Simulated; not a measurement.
# Li3Ag2: a trial structure relaxed

Where does Li3Ag2 go from the start given, tetradymite type (R-3m, No. 166)?

Method: DFT PBE, scalar-relativistic, plane waves, PAW.

### 1 The system as given

It takes space group R-3m (No. 166, trigonal). The conventional cell has a = 3.433 Å, b = 3.433 Å, c = 23.873 Å, α = 90.00°, β = 90.00°, γ = 120.00°. Around Li (site symmetry -3m) lie 6 Ag at 2.54 Å. Around Li (site symmetry 3m) lie 3 Ag at 2.41 Å. Ag (site symmetry 3m) has 6 Li at 2.41 to 2.54 Å as nearest neighbours.

Structure file:

```
CELL_PARAMETERS angstrom
1.71669 0.99113 7.95775
-1.71669 0.99113 7.95775
0.00000 -1.98227 7.95775
ATOMIC_POSITIONS crystal
Li 0.00000 0.00000 0.00000
Li 0.20950 0.20950 0.20950
Li 0.79050 0.79050 0.79050
Ag 0.40000 0.40000 0.40000
Ag 0.60000 0.60000 0.60000
```

### 2 A first look at the start

Contents of input.yaml:

```yaml
crystal:
  lattice:
    - [1.7166940386, 0.9911337653, 7.9577476716]
    - [-1.7166940386, 0.9911337653, 7.9577476716]
    - [0.0, -1.9822675306, 7.9577476716]
  atoms:
    - { symbol: Li, position: [0.0, 0.0, 0.0] }
    - { symbol: Li, position: [0.2095, 0.2095, 0.2095] }
    - { symbol: Li, position: [0.7905, 0.7905, 0.7905] }
    - { symbol: Ag, position: [0.4, 0.4, 0.4] }
    - { symbol: Ag, position: [0.6, 0.6, 0.6] }
basis:
  ecutwfc: 420
kpoints:
  mp_grid: { grid: [6, 6, 6] }
hamiltonian:
  xc: pbe
scf:
  occupations: { method: gaussian, width: 0.1 }
  lower_state_search: "off"
output:
  forces: true
  stress: true
  eigenvalues: true
```

On the command line:

```bash
$ dft run input.yaml --threads 1 --pin off --max-ram 2560MiB --backend cpu --events-out ev --progress --plain --runs-dir out
```

What it wrote, shortened:

```text
Warning: RAYON_NUM_THREADS=1 ignored (pool sized by the plan → 1); use --threads N
[...]
Pseudopotentials: kind: paw
Pseudopotential: Li, paw, valence charge 3, recommended cutoff 420 eV (normal), Li.paw
Pseudopotential: Ag, paw, valence charge 19, recommended cutoff 420 eV (normal), Ag.paw
Functional definition: PBE
[...]
Crystal: 5 atoms, lattice volume = 81.239 Å³
Basis set: ecut = 420 eV, 1581 PW (Γ), FFT grids on a1−a3, a2−a3, a3, exchange–correlation on 48×48×120 points (8 copies of the dense FFT grid, shifted against one another)
Bands: 29, of which v1, the nominal top of the filled ones, is band 24 counted from 1 (23 counted from 0)
Symmetry: 12 space group operations
[...]
SCF converged after 7 iterations
Free energy (F): -15794.766161 eV
[...]
E sigma→0 (E₀):  -15794.761738 eV
Entropy (-TS):   -0.008846 eV (-1.769 meV/atom)
Fermi energy:    8.493813 eV
[...]
--- Forces (eV/Å), atoms counted from 1 ---
  atom   1  Li     0.00000000     0.00000000     0.00000000
  atom   2  Li    -0.00000000     0.00000000    -0.85469568
  atom   3  Li     0.00000000    -0.00000000     0.85469568
  atom   4  Ag     0.00000000    -0.00000000    -0.36850165
  atom   5  Ag     0.00000000     0.00000000     0.36850165
[...]
--- Stress (GPa, compression-positive) ---
        5.205413      -0.000000       0.000000
       -0.000000       5.205413       0.000000
        0.000000       0.000000       7.967609
  P = ⅓ Tr σ = 6.1261 GPa (61.261 kbar)
--- Band table (eV; the first three rows and the last of 32) ---
[...]
```

It took 4.1 s on 1 thread of Arm Neoverse V1, shared host; peak memory 0.35 GiB.

Read-out: pressure 6.1 GPa, largest force 0.85 eV/Å, gap on this mesh none (metal). Stress or forces are large, so a loose relaxation on a coarse mesh comes first.

### 3 A loose first relaxation

input.yaml: that of step 2 with these lines changed.

```diff
@@ -24 +24,6 @@
   eigenvalues: true
+relax:
+  adjacent_minimum: "off"
+  f_tol: 0.04
+  max_steps: 70
+  cell: { stress_tol: 0.4 }
```

On the command line:

```bash
$ dft run input.yaml --threads 1 --pin off --max-ram 2560MiB --backend cpu --events-out ev --progress --plain --runs-dir out
```

What it wrote:

```text
Warning: RAYON_NUM_THREADS=1 ignored (pool sized by the plan → 1); use --threads N
basis.fft_grid_basis auto: the FFT boxes are laid along the combinations [[1, 0, -1], [0, 1, -1], [0, 0, 1]] of the cell's own vectors, 3.433, 3.433 and 8.201 Å long. The dense box has 24×24×60 points. Along the cell's own vectors, as sized, it would have 60×60×60, 6.25 times as many. Of the 12 symmetry operations that the crystal satisfies within crystal.symmetry.tolerance (time reversal apart; of a slab, those that keep its plane) the dense box along the cell's own vectors carries 12, and the one as laid loses 8 of those. basis.fft_grid_basis: typed keeps the cell's own vectors: state it where this run's energies or levels are differenced outside the engine with another run's, or held beside a run that keeps those vectors.
Engine: dft, aarch64-unknown-linux-gnu
Pseudopotentials: kind: paw
Pseudopotential: Li, paw, valence charge 3, recommended cutoff 420 eV (normal), Li.paw
Pseudopotential: Ag, paw, valence charge 19, recommended cutoff 420 eV (normal), Ag.paw
Functional definition: PBE
  parameter kappa = 0.804
  parameter beta = 0.06672455060314922
  exchange = pbe_x(kappa = kappa, mu = beta*pi^2/3)
  correlation = pbe_c(beta = beta)
Crystal: 5 atoms, lattice volume = 81.239 Å³
Basis set: ecut = 420 eV, 1581 PW (Γ), FFT grids on a1−a3, a2−a3, a3, exchange–correlation on 48×48×120 points (8 copies of the dense FFT grid, shifted against one another)
Bands: 29, of which v1, the nominal top of the filled ones, is band 24 counted from 1 (23 counted from 0)
Symmetry: 12 space group operations
Space group: R-3m (ITA 166), of the structure as read, at distance tolerance 4.3e-5 Å
k-points: 32 of 216
Non-local potential: Li, projectors of the file, l = 0: 3, l = 1: 2, l = 2: 1
Non-local potential: Ag, projectors of the file, l = 0: 3, l = 1: 2, l = 2: 2, l = 3: 1
PAW form: soft (Blöchl's): semilocal exchange-correlation on the pseudo side does not see the compensation charge
PAW one-centre angular grid: Li, 110 points (default); XC on 64 Gauss nodes
PAW one-centre angular grid: Ag, 590 points (default); XC on 64 Gauss nodes
Initial density: superposition of atomic densities (neutral atoms: chi_scale 0, normalization atom), corrected by the library's trained network
Initial wavefunctions: pseudopotential atomic-orbital guess
Functional: x = pbe(κ = 0.804, μ = 0.2195149727645171), c = pbe(β = 0.06672455060314922)
SCF iter   1: F=—  HF=-15794.767093 eV  |F-HF|=—  |Δ(HF+E_count)|=         —  Δρ=2.27e-3  dr2=6.52e-3  ethr=1.77e-3  ⟨swp⟩=5.6  Hψ=3357  notcnv=0
preconditioner: auto → Kerker (q_TF=auto, 2.490 Å⁻¹)  [metal: Δε(μ)=0.098 eV  Ē_g=8.020 eV  σ=0.100 eV  W_gap=0.49  n_scr=30 (ndim 8)  ℏωp=20.6 eV  f_vac=0.000  D(μ)=1.82/eV (n_scr^D=4)]
SCF iter   2: F=—  HF=-15794.766638 eV  |F-HF|=—  |Δ(HF+E_count)|=   4.55e-4  Δρ=1.15e-3  dr2=2.25e-3  ethr=1.39e-5  ⟨swp⟩=2.2  Hψ=1482  notcnv=0
SCF iter   3: F=—  HF=-15794.766299 eV  |F-HF|=—  |Δ(HF+E_count)|=   3.39e-4  Δρ=5.46e-4  dr2=6.28e-4  ethr=4.78e-6  ⟨swp⟩=1.0  Hψ=895  notcnv=0
SCF iter   4: F=—  HF=-15794.766167 eV  |F-HF|=—  |Δ(HF+E_count)|=   1.32e-4  Δρ=1.41e-4  dr2=3.97e-5  ethr=1.34e-6  ⟨swp⟩=2.2  Hψ=1265  notcnv=0
SCF iter   5: F=—  HF=-15794.766161 eV  |F-HF|=—  |Δ(HF+E_count)|=   5.65e-6  Δρ=5.12e-5  dr2=2.41e-6  ethr=8.45e-8  ⟨swp⟩=2.0  Hψ=1276  notcnv=0
SCF iter   6: F=—  HF=-15794.766161 eV  |F-HF|=—  |Δ(HF+E_count)|=   2.33e-7  Δρ=1.13e-5  dr2=2.08e-7  ethr=5.13e-9  ⟨swp⟩=2.4  Hψ=1538  notcnv=0
SCF iter   7: F=-15794.766161 eV  HF=-15794.766161 eV  |F-HF|=1.48e-8  |Δ(HF+E_count)|=   1.83e-8  Δρ=3.95e-6  dr2=2.61e-8  ethr=2.13e-10  ⟨swp⟩=7.1  Hψ=3457  notcnv=0
SCF 1 converged in 7 iterations: F = -15794.766161 eV  dr2 = 2.61e-8
relax step   1: F+E_penalty+E_count = -15794.76616097 eV  Δ(F+E_penalty+E_count) = +0.000e0 eV  max|allowed force component| = 8.547e-1 eV/Å  Δτ_max = 0.0000 Å  P = +6.126 GPa  Ω = 81.239 Å³  (7 SCF iters, dr2 threshold 1.00e-7 eV, accepted)
Crystal: 5 atoms, lattice volume = 86.255 Å³
Basis set: ecut = 420 eV, 1701 PW (Γ), FFT grids on a1−a3, a2−a3, a3, exchange–correlation on 48×48×120 points (8 copies of the dense FFT grid, shifted against one another)
Initial density: handed on by an earlier stage of this run
Initial wavefunctions: those handed on with the density
iter 1 solved again at ethr=4.11e-4 eV; its pass at ethr=3.10e-3 eV (dr2=1.93e-1 eV) is discarded
SCF iter   1: F=—  HF=-15795.130817 eV  |F-HF|=—  |Δ(HF+E_count)|=         —  Δρ=1.06e-2  dr2=1.92e-1  ethr=4.11e-4  ⟨swp⟩=1.0  Hψ=4477  notcnv=0
preconditioner: auto → Kerker (q_TF=auto, 2.466 Å⁻¹)  [metal: Δε(μ)=0.037 eV  Ē_g=7.576 eV  σ=0.100 eV  W_gap=0.21  n_scr=30 (ndim 8)  ℏωp=20.0 eV  f_vac=0.000  D(μ)=1.42/eV (n_scr^D=4)]
SCF iter   2: F=—  HF=-15795.106975 eV  |F-HF|=—  |Δ(HF+E_count)|=   2.38e-2  Δρ=6.42e-3  dr2=1.14e-1  ethr=4.09e-4  ⟨swp⟩=1.0  Hψ=928  notcnv=0
SCF iter   3: F=—  HF=-15795.082775 eV  |F-HF|=—  |Δ(HF+E_count)|=   2.42e-2  Δρ=2.20e-3  dr2=1.82e-2  ethr=2.43e-4  ⟨swp⟩=2.0  Hψ=1130  notcnv=0
SCF iter   4: F=—  HF=-15795.079839 eV  |F-HF|=—  |Δ(HF+E_count)|=   2.94e-3  Δρ=1.00e-3  dr2=3.35e-3  ethr=3.87e-5  ⟨swp⟩=1.8  Hψ=1251  notcnv=0
SCF iter   5: F=—  HF=-15795.079472 eV  |F-HF|=—  |Δ(HF+E_count)|=   3.67e-4  Δρ=2.49e-4  dr2=5.05e-5  ethr=7.13e-6  ⟨swp⟩=2.3  Hψ=1237  notcnv=0
SCF iter   6: F=—  HF=-15795.079447 eV  |F-HF|=—  |Δ(HF+E_count)|=   2.42e-5  Δρ=6.40e-5  dr2=8.90e-6  ethr=1.07e-7  ⟨swp⟩=2.1  Hψ=1345  notcnv=0
SCF iter   7: F=—  HF=-15795.079447 eV  |F-HF|=—  |Δ(HF+E_count)|=   5.91e-7  Δρ=2.64e-5  dr2=1.47e-6  ethr=1.89e-8  ⟨swp⟩=1.3  Hψ=925  notcnv=0
SCF iter   8: F=-15795.079447 eV  HF=-15795.079447 eV  |F-HF|=1.01e-8  |Δ(HF+E_count)|=   2.53e-7  Δρ=5.89e-6  dr2=4.06e-8  ethr=1.06e-9  ⟨swp⟩=6.6  Hψ=3633  notcnv=0
SCF 2 converged in 8 iterations: F = -15795.079447 eV  dr2 = 4.06e-8
relax step   2: F+E_penalty+E_count = -15795.07944662 eV  Δ(F+E_penalty+E_count) = -3.133e-1 eV  max|allowed force component| = 1.206e-1 eV/Å  Δτ_max = 0.1916 Å  P = +1.583 GPa  Ω = 86.255 Å³  energy of the carried Pulay correction = -9.514e-4 eV  (8 SCF iters, dr2 threshold 5.00e-7 eV, accepted)
Crystal: 5 atoms, lattice volume = 88.194 Å³
Basis set: ecut = 420 eV, 1709 PW (Γ), FFT grids on a1−a3, a2−a3, a3, exchange–correlation on 48×48×120 points (8 copies of the dense FFT grid, shifted against one another)
iter 1 solved again at ethr=1.23e-5 eV; its pass at ethr=3.10e-3 eV (dr2=5.79e-3 eV) is discarded
SCF iter   1: F=—  HF=-15795.185640 eV  |F-HF|=—  |Δ(HF+E_count)|=         —  Δρ=2.54e-3  dr2=5.48e-3  ethr=1.23e-5  ⟨swp⟩=2.4  Hψ=4916  notcnv=0
preconditioner: auto → Resta (q_TF=auto, 2.457 Å⁻¹)  ε∞=7.9  [insulator: Δε(μ)=0.213 eV  Ē_g=7.543 eV  σ=0.100 eV  W_gap=0.66  n_scr=30 (ndim 8)  ℏωp=19.8 eV  f_vac=0.000  D(μ)=0.84/eV (n_scr^D=2)  ε∞_Penn≈7.9]
SCF iter   2: F=—  HF=-15795.184541 eV  |F-HF|=—  |Δ(HF+E_count)|=   1.10e-3  Δρ=1.33e-3  dr2=1.24e-3  ethr=1.17e-5  ⟨swp⟩=2.1  Hψ=1213  notcnv=0
SCF iter   3: F=—  HF=-15795.184348 eV  |F-HF|=—  |Δ(HF+E_count)|=   1.93e-4  Δρ=4.74e-4  dr2=2.32e-4  ethr=2.65e-6  ⟨swp⟩=2.1  Hψ=1481  notcnv=0
SCF iter   4: F=—  HF=-15795.184317 eV  |F-HF|=—  |Δ(HF+E_count)|=   3.14e-5  Δρ=9.94e-5  dr2=8.83e-6  ethr=4.94e-7  ⟨swp⟩=2.0  Hψ=1328  notcnv=0
SCF iter   5: F=—  HF=-15795.184318 eV  |F-HF|=—  |Δ(HF+E_count)|=   1.68e-6  Δρ=3.43e-5  dr2=1.24e-6  ethr=1.88e-8  ⟨swp⟩=2.8  Hψ=1371  notcnv=0
SCF iter   6: F=-15795.184318 eV  HF=-15795.184319 eV  |F-HF|=4.96e-9  |Δ(HF+E_count)|=   2.95e-7  Δρ=4.83e-6  dr2=2.65e-8  ethr=1.06e-9  ⟨swp⟩=5.3  Hψ=3748  notcnv=0
SCF 3 converged in 6 iterations: F = -15795.184318 eV  dr2 = 2.65e-8
relax step   3: F+E_penalty+E_count = -15795.18431850 eV  Δ(F+E_penalty+E_count) = -1.049e-1 eV  max|allowed force component| = 1.162e-1 eV/Å  Δτ_max = 0.0366 Å  P = +0.336 GPa  Ω = 88.194 Å³  energy of the carried Pulay correction = -1.304e-3 eV  (6 SCF iters, dr2 threshold 5.00e-7 eV, accepted)
[... from here on, the SCF cycles and remarks between the steps are left out ...]
relax step   4: F+E_penalty+E_count = -15795.29165390 eV  Δ(F+E_penalty+E_count) = -1.073e-1 eV  max|allowed force component| = 1.281e-1 eV/Å  Δτ_max = 0.0276 Å  P = +0.019 GPa  Ω = 87.881 Å³  energy of the carried Pulay correction = -1.248e-3 eV  (6 SCF iters, dr2 threshold 5.00e-7 eV, accepted)
relax step   5: F+E_penalty+E_count = -15795.42833023 eV  Δ(F+E_penalty+E_count) = -1.367e-1 eV  max|allowed force component| = 5.826e-2 eV/Å  Δτ_max = 0.0388 Å  P = -0.369 GPa  Ω = 87.365 Å³  energy of the carried Pulay correction = -1.154e-3 eV  (6 SCF iters, dr2 threshold 5.00e-7 eV, accepted)
relax step   6: F+E_penalty+E_count = -15795.54614919 eV  Δ(F+E_penalty+E_count) = -1.178e-1 eV  max|allowed force component| = 2.064e-2 eV/Å  Δτ_max = 0.0312 Å  P = -0.503 GPa  Ω = 84.520 Å³  energy of the carried Pulay correction = -6.287e-4 eV  (6 SCF iters, dr2 threshold 5.00e-7 eV, accepted)
relax step   7: F+E_penalty+E_count = -15795.54199417 eV  Δ(F+E_penalty+E_count) = +4.155e-3 eV  max|allowed force component| = 5.509e-2 eV/Å  Δτ_max = 0.0195 Å  P = +0.547 GPa  Ω = 79.729 Å³  energy of the carried Pulay correction = +2.982e-4 eV  (7 SCF iters, dr2 threshold 5.00e-7 eV, rejected (line search))
relax step   8: F+E_penalty+E_count = -15795.57368955 eV  Δ(F+E_penalty+E_count) = -2.754e-2 eV  max|allowed force component| = 8.240e-3 eV/Å  Δτ_max = 0.0041 Å  P = -0.217 GPa  Ω = 82.438 Å³  energy of the carried Pulay correction = -2.326e-4 eV  (9 SCF iters, accepted)
relax step   9: F+E_penalty+E_count = -15795.67073571 eV  Δ(F+E_penalty+E_count) = -9.705e-2 eV  max|allowed force component| = 6.641e-3 eV/Å  Δτ_max = 0.0000 Å  P = +1.524 GPa  Ω = 82.438 Å³  stress off target by 4.69e0 GPa  SCF on the basis re-selected at this cell (its energy is not comparable with the rows above)  (7 SCF iters)
relax step  10: F+E_penalty+E_count = -15795.70836173 eV  Δ(F+E_penalty+E_count) = -3.763e-2 eV  max|allowed force component| = 2.512e-2 eV/Å  Δτ_max = 0.0054 Å  P = +0.474 GPa  Ω = 84.676 Å³  energy of the carried Pulay correction = -4.248e-4 eV  (6 SCF iters, dr2 threshold 5.00e-7 eV, accepted)
relax step  11: F+E_penalty+E_count = -15795.75585128 eV  Δ(F+E_penalty+E_count) = -4.749e-2 eV  max|allowed force component| = 1.917e-2 eV/Å  Δτ_max = 0.0163 Å  P = +0.608 GPa  Ω = 84.695 Å³  energy of the carried Pulay correction = -4.634e-4 eV  (6 SCF iters, dr2 threshold 5.00e-7 eV, accepted)
relax step  12: F+E_penalty+E_count = -15795.77781048 eV  Δ(F+E_penalty+E_count) = -2.196e-2 eV  max|allowed force component| = 7.756e-2 eV/Å  Δτ_max = 0.0131 Å  P = +0.286 GPa  Ω = 85.387 Å³  energy of the carried Pulay correction = -6.370e-4 eV  (6 SCF iters, dr2 threshold 5.00e-7 eV, accepted)
relax step  13: F+E_penalty+E_count = -15795.78046351 eV  Δ(F+E_penalty+E_count) = -2.653e-3 eV  max|allowed force component| = 1.020e-2 eV/Å  Δτ_max = 0.0313 Å  P = -0.088 GPa  Ω = 86.755 Å³  energy of the carried Pulay correction = -9.031e-4 eV  (7 SCF iters, dr2 threshold 3.76e-7 eV, accepted)
Basis set: ecut = 420 eV, 1651 PW (Γ), FFT grids on a1−a3, a2−a3, a3, exchange–correlation on 48×48×150 points (8 copies of the dense FFT grid, shifted against one another)
iter 1 solved again at ethr=1.75e-8 eV; its pass at ethr=3.10e-3 eV (dr2=8.23e-6 eV) is discarded
SCF iter   1: F=—  HF=-15795.780599 eV  |F-HF|=—  |Δ(HF+E_count)|=         —  Δρ=3.77e-4  dr2=4.61e-6  ethr=1.75e-8  ⟨swp⟩=3.1  Hψ=5777  notcnv=0
preconditioner: auto → Kerker (q_TF=auto, 2.463 Å⁻¹)  [metal: Δε(μ)=0.094 eV  Ē_g=7.771 eV  σ=0.100 eV  W_gap=0.49  n_scr=20 (ndim 8)  ℏωp=19.9 eV  f_vac=0.000  D(μ)=1.17/eV (n_scr^D=4)]
SCF iter   2: F=—  HF=-15795.781224 eV  |F-HF|=—  |Δ(HF+E_count)|=   6.25e-4  Δρ=1.92e-4  dr2=1.22e-6  ethr=9.81e-9  ⟨swp⟩=2.0  Hψ=1411  notcnv=0
SCF iter   3: F=—  HF=-15795.781418 eV  |F-HF|=—  |Δ(HF+E_count)|=   1.94e-4  Δρ=4.41e-6  dr2=1.58e-8  ethr=2.60e-9  ⟨swp⟩=2.0  Hψ=1435  notcnv=0
SCF iter   4: F=—  HF=-15795.781418 eV  |F-HF|=—  |Δ(HF+E_count)|=   1.72e-8  Δρ=1.92e-6  dr2=5.01e-9  ethr=6.81e-12  ⟨swp⟩=5.5  Hψ=3565  notcnv=0
SCF iter   5: F=-15795.781418 eV  HF=-15795.781418 eV  |F-HF|=4.33e-10  |Δ(HF+E_count)|=  5.17e-10  Δρ=8.98e-7  dr2=1.00e-9  ethr=6.81e-12  ⟨swp⟩=4.0  Hψ=2873  notcnv=0
SCF 14 converged in 5 iterations: F = -15795.781418 eV  dr2 = 1.00e-9
relax step  14: F+E_penalty+E_count = -15795.78141818 eV  Δ(F+E_penalty+E_count) = -9.547e-4 eV  max|allowed force component| = 1.029e-2 eV/Å  Δτ_max = 0.0000 Å  P = -0.075 GPa  Ω = 86.755 Å³  stress off target by 1.55e-1 GPa  SCF on the basis re-selected at this cell (its energy is not comparable with the rows above)  (5 SCF iters)
basis re-selected at this cell: Δ(F+E_penalty+E_count) = -9.547e-4 eV, ΔP = +0.013 GPa vs the last step (what re-selecting the basis moved, of the pressure what is left beyond the Pulay correction that the steps carried, after the strain that the cell walked since its last selection, with what the two solves' SCF thresholds leave and, on support functions, any second-order correction that the steps lacked; it is no measure of the basis error at this ecutwfc). The dense FFT grid was sized anew with the basis: this SCF ran on 24×24×75 points, the steps before it on 24×24×72, so part of this shift can come from that change (see relax.cell in the input reference). This SCF's stress stands 1.55e-1 GPa from its target on what of the cell is left free (relax.cell.stress_tol is 4.00e-1 GPa) and its largest allowed force component is 1.03e-2 eV/Å (relax.f_tol is 4.00e-2 eV/Å): within both
SCF converged after 5 iterations
Free energy (F): -15795.781418 eV
Harris-Foulkes:  -15795.781418 eV  (|F-HF|=4.33e-10)
Internal energy: -15795.775554 eV  (E = F + TS)
E sigma→0 (E₀):  -15795.778486 eV
Entropy (-TS):   -0.005864 eV (-1.173 meV/atom)
Fermi energy:    7.550094 eV
--- Per-component energies (eV) ---
  E_band       = -1049.608731
  E_kinetic    = 1119.563919
  E_local      = -8872.184311  (includes V_loc(G=0)·N_el)
  E_nonlocal   = 59.022601
  E_hartree    = 4007.240181
  E_xc         = -401.094220
  E_vxc        = -510.095982  (∫ρ·V_xc dr)
  E_paw        = -7866.429193  (= ΣΔE_a)
  E_vpaw       = -860.394184  (= ΣTr[D̂ρ^β])
  E_aug_tail   = 0.000618  (compensation charges beyond the density's cutoff)
  E_ewald      = -3841.895148
  E_smearing   = -0.005864  (= −TS)
  E_closure    = -0.000000  (closes the sum)
  Σ components = -15795.781418   (vs F -15795.781418, Δ=0.00e0)
--- Forces (eV/Å), atoms counted from 1 ---
  atom   1  Li     0.00000000    -0.00000000    -0.00000000
  atom   2  Li     0.00000000    -0.00000000    -0.00927342
  atom   3  Li     0.00000000     0.00000000     0.00927342
  atom   4  Ag     0.00000000    -0.00000000     0.01028808
  atom   5  Ag    -0.00000000     0.00000000    -0.01028808
  max |Σ_I F_I| component: 5.20e-18 eV/Å
--- Stress (GPa, compression-positive) ---
       -0.035404      -0.000000       0.000000
       -0.000000      -0.035404       0.000000
        0.000000       0.000000      -0.155279
  P = ⅓ Tr σ = -0.0754 GPa (-0.754 kbar)
--- Band table (eV; the first three rows and the last of 32) ---
  k-point 0: bands = ["-84.3249", "-84.3249", "-47.8872", "-47.8870", "-47.7090", "-47.7090", "-47.7090", "-47.7090", "-38.6117", "-38.6024", "-38.4989", "1.6064", "1.7374", "2.6485", "3.2101", "3.2248", "3.2248", "3.2288", "3.2288", "3.8644", "3.8644", "3.8705", "3.8705", "4.7140", "7.0998", "7.2927", "13.5322", "14.8207", "20.9186"]
  k-point 1: bands = ["-84.3234", "-84.3234", "-47.8850", "-47.8848", "-47.7276", "-47.7276", "-47.7138", "-47.7138", "-38.6075", "-38.5994", "-38.4952", "2.2085", "2.2773", "2.7981", "3.0973", "3.1323", "3.3343", "3.3523", "3.5253", "3.5298", "3.5477", "3.7973", "3.8134", "5.3719", "7.7333", "8.1764", "13.8029", "14.9902", "17.6761"]
  k-point 2: bands = ["-84.3205", "-84.3205", "-47.8807", "-47.8806", "-47.7647", "-47.7646", "-47.7233", "-47.7233", "-38.5988", "-38.5935", "-38.4878", "2.3301", "2.3463", "2.7274", "2.7772", "3.1538", "3.3632", "3.6619", "3.6898", "4.2005", "4.2018", "4.7283", "5.1725", "6.7805", "9.2551", "9.7065", "12.4164", "13.4271", "14.3867"]
  k-point 31: bands = ["-84.3249", "-84.3249", "-47.8872", "-47.8869", "-47.7090", "-47.7090", "-47.7090", "-47.7090", "-38.6117", "-38.6024", "-38.4989", "1.6200", "1.7280", "2.7028", "3.0505", "3.2248", "3.2248", "3.2288", "3.2288", "3.8644", "3.8644", "3.8706", "3.8706", "5.3645", "5.7415", "8.3491", "12.4160", "16.9314", "18.0392"]
--- Relaxed structure (12 steps of the walk, 11 accepted, 2 SCFs on fresh bases) ---
  F+E_penalty+E_count = -15795.78141818 eV   max|allowed force component| = 1.029e-2 eV/Å   (the final SCF, on the basis selected at the relaxed cell)
  cell:  # Å, volume = 86.7551 Å³
    - [1.5068817660359457, 0.8699985932577914, 11.02925719880518]
    - [-1.5068817660359457, 0.8699985932577914, 11.02925719880518]
    - [-2.2676778266874781e-32, -1.739997186515586, 11.02925719880518]
  atoms:
    - { symbol: Li, position: [-8.719670678515736e-20, -8.719670678514647e-20, -8.719670678515012e-20] }
    - { symbol: Li, position: [0.20467660967870946, 0.20467660967870946, 0.20467660967870943] }
    - { symbol: Li, position: [0.7953233903212907, 0.7953233903212907, 0.7953233903212906] }
    - { symbol: Ag, position: [0.3978442064834045, 0.3978442064834045, 0.3978442064834045] }
    - { symbol: Ag, position: [0.6021557935165955, 0.6021557935165955, 0.6021557935165954] }
```

Wall time 69 s (1 thread of Arm Neoverse V1, shared host); peak memory 0.38 GiB.

The steps of the relaxation:

| step | energy from step 1 (eV/cell) | largest force component (eV/Å) | pressure (GPa) | volume (Å³) |
| --- | --- | --- | --- | --- |
| 1 | 0.0000 | 0.8547 | 6.13 | 81.24 |
| 2 | -0.3133 | 0.1206 | 1.58 | 86.26 |
| 3 | -0.4182 | 0.1162 | 0.34 | 88.19 |
| 4 | -0.5255 | 0.1281 | 0.02 | 87.88 |
| 5 | -0.6622 | 0.0583 | -0.37 | 87.36 |
| 6 | -0.7800 | 0.0206 | -0.50 | 84.52 |
| 7 | -0.7758 | 0.0551 | 0.55 | 79.73 |
| 8 | -0.8075 | 0.0082 | -0.22 | 82.44 |
| 9 | -0.9046 | 0.0066 | 1.52 | 82.44 |
| 10 | -0.9422 | 0.0251 | 0.47 | 84.68 |
| 11 | -0.9897 | 0.0192 | 0.61 | 84.70 |
| 12 | -1.0116 | 0.0776 | 0.29 | 85.39 |
| 13 | -1.0143 | 0.0102 | -0.09 | 86.76 |
| 14 | -1.0153 | 0.0103 | -0.08 | 86.76 |

Step 1 is the start. Steps 9, 14 each repeat the geometry before them on a plane-wave basis chosen anew, so the energy can jump there without any move. Step 7 was tried and not accepted.

Lengths and angles in the start's conventional setting:

|  | before | after | change |
| --- | --- | --- | --- |
| a (Å) | 3.433 | 3.014 | -12.2 % |
| b (Å) | 3.433 | 3.014 | -12.2 % |
| c (Å) | 23.873 | 33.088 | +38.6 % |
| volume (Å³/atom) | 16.25 | 17.35 | +6.8 % |
| shortest distance (Å) | 2.407 | 2.745 | +14.0 % |
| space group (0.01 Å) | R-3m | R-3m | same |

The run keeps the 12 symmetry operations of the start, so it could not have lowered the symmetry.

[end of part 1 of 3]
